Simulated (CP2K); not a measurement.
**GFN0-xTB run of CH4AlBO (SMILES C[B]1[O][AlH]1)**

What is the energy difference between two shapes of CH4AlBO at GFN0-xTB? 

Program for the calculation: CP2K 2026.2.

3 further runs of the same task are left out: 1 that didn't finish, 2 set aside as unsound or not needed.

## Step 1: The system as given

The species is CH4AlBO (8 atoms), meant as a singlet with charge 0. As SMILES, `C[B]1[O][AlH]1`. The shape comes from GFN2-xTB, which is rough for such elements, and wasn't checked as a minimum.

Bond lengths: C1–B2 1.566 Å, B2–O3 1.279 Å, B2–Al4 2.020 Å, O3–Al4 1.889 Å, C1–H5 1.088 Å, C1–H6 1.088 Å, C1–H7 1.088 Å, Al4–H8 1.552 Å. Some angles: C1–B2–O3 142.1°, C1–B2–Al4 152.5°, O3–B2–Al4 65.4°, B2–O3–Al4 76.6°, B2–Al4–O3 38.0°, B2–C1–H5 110.2°, B2–C1–H6 113.0°, B2–C1–H7 110.7°, B2–Al4–H8 130.3°, O3–Al4–H8 92.3°.

## Step 2: Energy and forces at GFN0-xTB

Contents of qs.inp:

```
&GLOBAL
   PROJECT_NAME qs
   RUN_TYPE ENERGY_FORCE
   PRINT_LEVEL MEDIUM
&END

&FORCE_EVAL
   METHOD Quickstep
   &DFT
      CHARGE 0
      MULTIPLICITY 1
      &QS
         METHOD XTB
         EPS_DEFAULT 1.0E-10
         &XTB
            GFN_TYPE 0
            CHECK_ATOMIC_CHARGES F
         &END
      &END
      ! cluster boundary conditions
      &POISSON
         PERIODIC NONE
         POISSON_SOLVER ANALYTIC
      &END
      &SCF
         SCF_GUESS ATOMIC
         EPS_SCF 1.0E-07
         MAX_SCF 150
         ADDED_MOS 2
         &DIAGONALIZATION
            ALGORITHM STANDARD
         &END
         &MIXING
            METHOD DIRECT_P_MIXING
            ALPHA 0.4
         &END
         &SMEAR ON
            METHOD FERMI_DIRAC
            ELECTRONIC_TEMPERATURE [K] 300
         &END
      &END
      &PRINT
         &MOMENTS
            PERIODIC F
            REFERENCE COM
            MAX_MOMENT 1
         &END
         &MO ON
            ENERGIES T
            OCCUPATION_NUMBERS T
            NDIGITS 6
            &EACH
               QS_SCF 0
            &END
            ADD_LAST NUMERIC
         &END
         &HIRSHFELD OFF
         &END
      &END
   &END
   &SUBSYS
      &CELL
         ABC [angstrom] 14.1 17.3 14.3
         PERIODIC NONE
      &END
      &COORD
         UNIT bohr
         C     -0.3758665     2.5302677    -0.5967377
         B      0.1388382    -0.3241069    -0.0046487
         O      1.7026243    -2.1115233    -0.4519280
         Al    -0.7204581    -3.6427873     1.6762816
         H      1.0420328     3.7093245     0.3129386
         H     -2.2212597     3.1634582     0.0510037
         H     -0.2583067     2.8873125    -2.6177620
         H      0.6923768    -6.2119266     1.6308336
      &END
      &TOPOLOGY
         &CENTER_COORDINATES
         &END
      &END
   &END
   &PRINT
      &FORCES ON
      &END
   &END
&END
```

Started as:

```
$ OMP_NUM_THREADS=1 cp2k.psmp -i qs.inp > qs.out 2>&1
```

The program printed, shortened:

```text
CP2K| version string:                                       CP2K version 2026.2
[...]
 GLOBAL| Method name                                                        CP2K
[...]
 GLOBAL| Run type                                                   ENERGY_FORCE
[...]
                             - Atoms:                                          8
[...]
                             - Spherical basis functions:                     29
[...]
 Number of electrons:                                                         20
[...]
  Fermi energy:                                                -0.30282769055882
[...]
 TB_DIPOLE| Moment [Debye]         -2.89074695       4.96724727       0.23558505
 TB_DIPOLE| Derivative [a.u.]       0.00000000       0.00000000       0.00000000
[...]
 ENERGY| Total FORCE_EVAL ( QS ) energy [hartree]            -10.197264181713924
 FORCES| Atomic forces [hartree/bohr]
 FORCES|   Atom     x               y               z               |f|
 FORCES|      1 -3.64329587E-03 -6.09538352E-03  5.16058146E-03   8.77832023E-03
 FORCES|      2  3.07838463E-02  1.94035702E-02 -2.72533884E-02   4.54630719E-02
 FORCES|      3 -5.87162453E-03  2.27443236E-02 -3.61231791E-03   2.37661329E-02
 FORCES|      4 -3.89114303E-02 -4.47995611E-03  2.71023161E-02   4.76309243E-02
 FORCES|      5  1.00329597E-03 -2.80245900E-03  1.43415427E-03   3.30411527E-03
 FORCES|      6 -5.88099855E-04 -1.36985457E-03  4.74989108E-04   1.56460143E-03
 FORCES|      7  2.31878992E-04 -4.01364950E-03 -1.06853930E-04   4.02176180E-03
 FORCES|      8  1.69954293E-02 -2.33865911E-02 -3.19948067E-03   2.90863187E-02
 FORCES| Sum     1.83880688E-16  1.42247325E-16 -2.04697370E-16
 FORCES| Total atomic force                                       3.09753809E-16
[...]
```

Wall time 0.87 s (1 thread of Intel Xeon 6975P-C (Granite Rapids), shared host); peak memory 0.19 GiB.

## Step 3: The distorted shape

Contents of calc.inp:

```
&GLOBAL
    PROJECT_NAME calc
    RUN_TYPE ENERGY_FORCE
    PRINT_LEVEL MEDIUM
&END GLOBAL

&FORCE_EVAL
    METHOD QUICKSTEP
    &DFT
        ! Quickstep
        &QS
            METHOD XTB
            EPS_DEFAULT 1.0E-10
            &XTB
                GFN_TYPE 0
                CHECK_ATOMIC_CHARGES F
            &END XTB
        &END QS
        ! no periodic images
        &POISSON
            PERIODIC NONE
            POISSON_SOLVER ANALYTIC
        &END POISSON
        &SCF
            SCF_GUESS ATOMIC
            EPS_SCF 1.0E-07
            MAX_SCF 150
            ADDED_MOS 2
            &DIAGONALIZATION
                ALGORITHM STANDARD
            &END DIAGONALIZATION
            &MIXING
                METHOD DIRECT_P_MIXING
                ALPHA 0.4
            &END MIXING
            &SMEAR ON
                METHOD FERMI_DIRAC
                ELECTRONIC_TEMPERATURE [K] 300
            &END SMEAR
        &END SCF
        ! extra output
        &PRINT
            &MOMENTS
                PERIODIC F
                REFERENCE COM
                MAX_MOMENT 1
            &END MOMENTS
            &MO ON
                ENERGIES T
                OCCUPATION_NUMBERS T
                NDIGITS 6
                &EACH
                    QS_SCF 0
                &END EACH
                ADD_LAST NUMERIC
            &END MO
            &HIRSHFELD OFF
            &END HIRSHFELD
        &END PRINT
    &END DFT
    &SUBSYS
        ! box in angstrom
        &CELL
            ABC 14.1 17.3 14.3
            PERIODIC NONE
        &END CELL
        &COORD
            UNIT bohr
            C     -0.3105463     2.6000043    -0.7095695
            B      0.2488939    -0.3748669     0.0957241
            O      1.7408025    -2.0524769    -0.5201679
            Al    -0.6195392    -3.6243889     1.5968091
            H      1.0587304     3.7379784     0.3350163
            H     -2.1733003     3.1095954    -0.1238130
            H     -0.3624627     2.8156674    -2.7233920
            H      0.8252717    -6.2211277     1.6544892
        &END COORD
        &TOPOLOGY
            &CENTER_COORDINATES
            &END CENTER_COORDINATES
        &END TOPOLOGY
    &END SUBSYS
    ! extra output
    &PRINT
        &FORCES ON
        &END FORCES
    &END PRINT
&END FORCE_EVAL
```

Started as:

```
$ OMP_NUM_THREADS=1 cp2k.psmp calc.inp > calc.out
```

The program printed, shortened:

```text
CP2K| version string:                                       CP2K version 2026.2
[...]
 GLOBAL| Method name                                                        CP2K
[...]
 GLOBAL| Run type                                                   ENERGY_FORCE
[...]
                             - Atoms:                                          8
[...]
                             - Spherical basis functions:                     29
[...]
 Number of electrons:                                                         20
[...]
  Fermi energy:                                                -0.30621366609134
[...]
 TB_DIPOLE| Moment [Debye]         -2.61903786       3.79466302       0.73281343
 TB_DIPOLE| Derivative [a.u.]       0.00000000       0.00000000       0.00000000
[...]
 ENERGY| Total FORCE_EVAL ( QS ) energy [hartree]            -10.184551035669777
 FORCES| Atomic forces [hartree/bohr]
 FORCES|   Atom     x               y               z               |f|
 FORCES|      1  4.83487978E-03 -4.90568112E-02  2.85782450E-02   5.69794952E-02
 FORCES|      2  5.27113189E-03  8.30724210E-02 -4.04682959E-02   9.25553615E-02
 FORCES|      3  1.72424848E-02 -2.12485863E-03 -8.31071056E-03   1.92584064E-02
 FORCES|      4 -3.93846294E-02 -1.98724181E-02  3.13355361E-02   5.41107925E-02
 FORCES|      5 -1.71515431E-03  2.59164325E-05 -1.07841072E-02   1.09196792E-02
 FORCES|      6 -1.33158289E-02  4.83260654E-03  1.01324099E-02   1.74164036E-02
 FORCES|      7  1.30028195E-02  7.34362068E-04 -7.63166166E-03   1.50948621E-02
 FORCES|      8  1.40642966E-02 -1.76112181E-02 -2.85141567E-03   2.27176146E-02
 FORCES| Sum    -2.13370988E-16 -3.46944695E-16  5.37764278E-17
 FORCES| Total atomic force                                       4.10840241E-16
[...]
```

It took 0.89 s on 1 thread of Intel Xeon 6975P-C (Granite Rapids), shared host; peak memory 0.18 GiB.

## Step 4: Results

At GFN0-xTB:

| quantity | value |
| --- | --- |
| first shape: total energy | -10.19726 Eh |
| first shape: dipole moment (from atomic charges alone) | 5.75 D |
| first shape: HOMO energy | -9.86 eV |
| first shape: LUMO energy | -7.34 eV |
| first shape: HOMO–LUMO gap | 2.51 eV |
| first shape: dispersion energy | -3.75 kJ/mol |
| first shape: largest force on an atom | 2.449 eV/Å |
| distorted shape: total energy | -10.18455 Eh |
| distorted shape: dipole moment (from atomic charges alone) | 4.67 D |
| distorted shape: HOMO energy | -9.86 eV |
| distorted shape: LUMO energy | -7.44 eV |
| distorted shape: HOMO–LUMO gap | 2.42 eV |
| distorted shape: dispersion energy | -3.74 kJ/mol |
| distorted shape: largest force on an atom | 4.759 eV/Å |
| energy change with the atoms displaced | 0.346 eV |

With the atoms displaced the energy rises by 0.35 eV (8.0 kcal/mol). The first shape isn't relaxed at this level, so the change isn't measured from a minimum. The largest force (first shape) is 2.45 eV/Å: the shape isn't a stationary point for this species at this level. The dipole (first shape) comes from point charges on the atoms alone, without atomic dipoles, so it is partial. The dipole (distorted shape) comes from point charges on the atoms alone, without atomic dipoles, so it is partial.
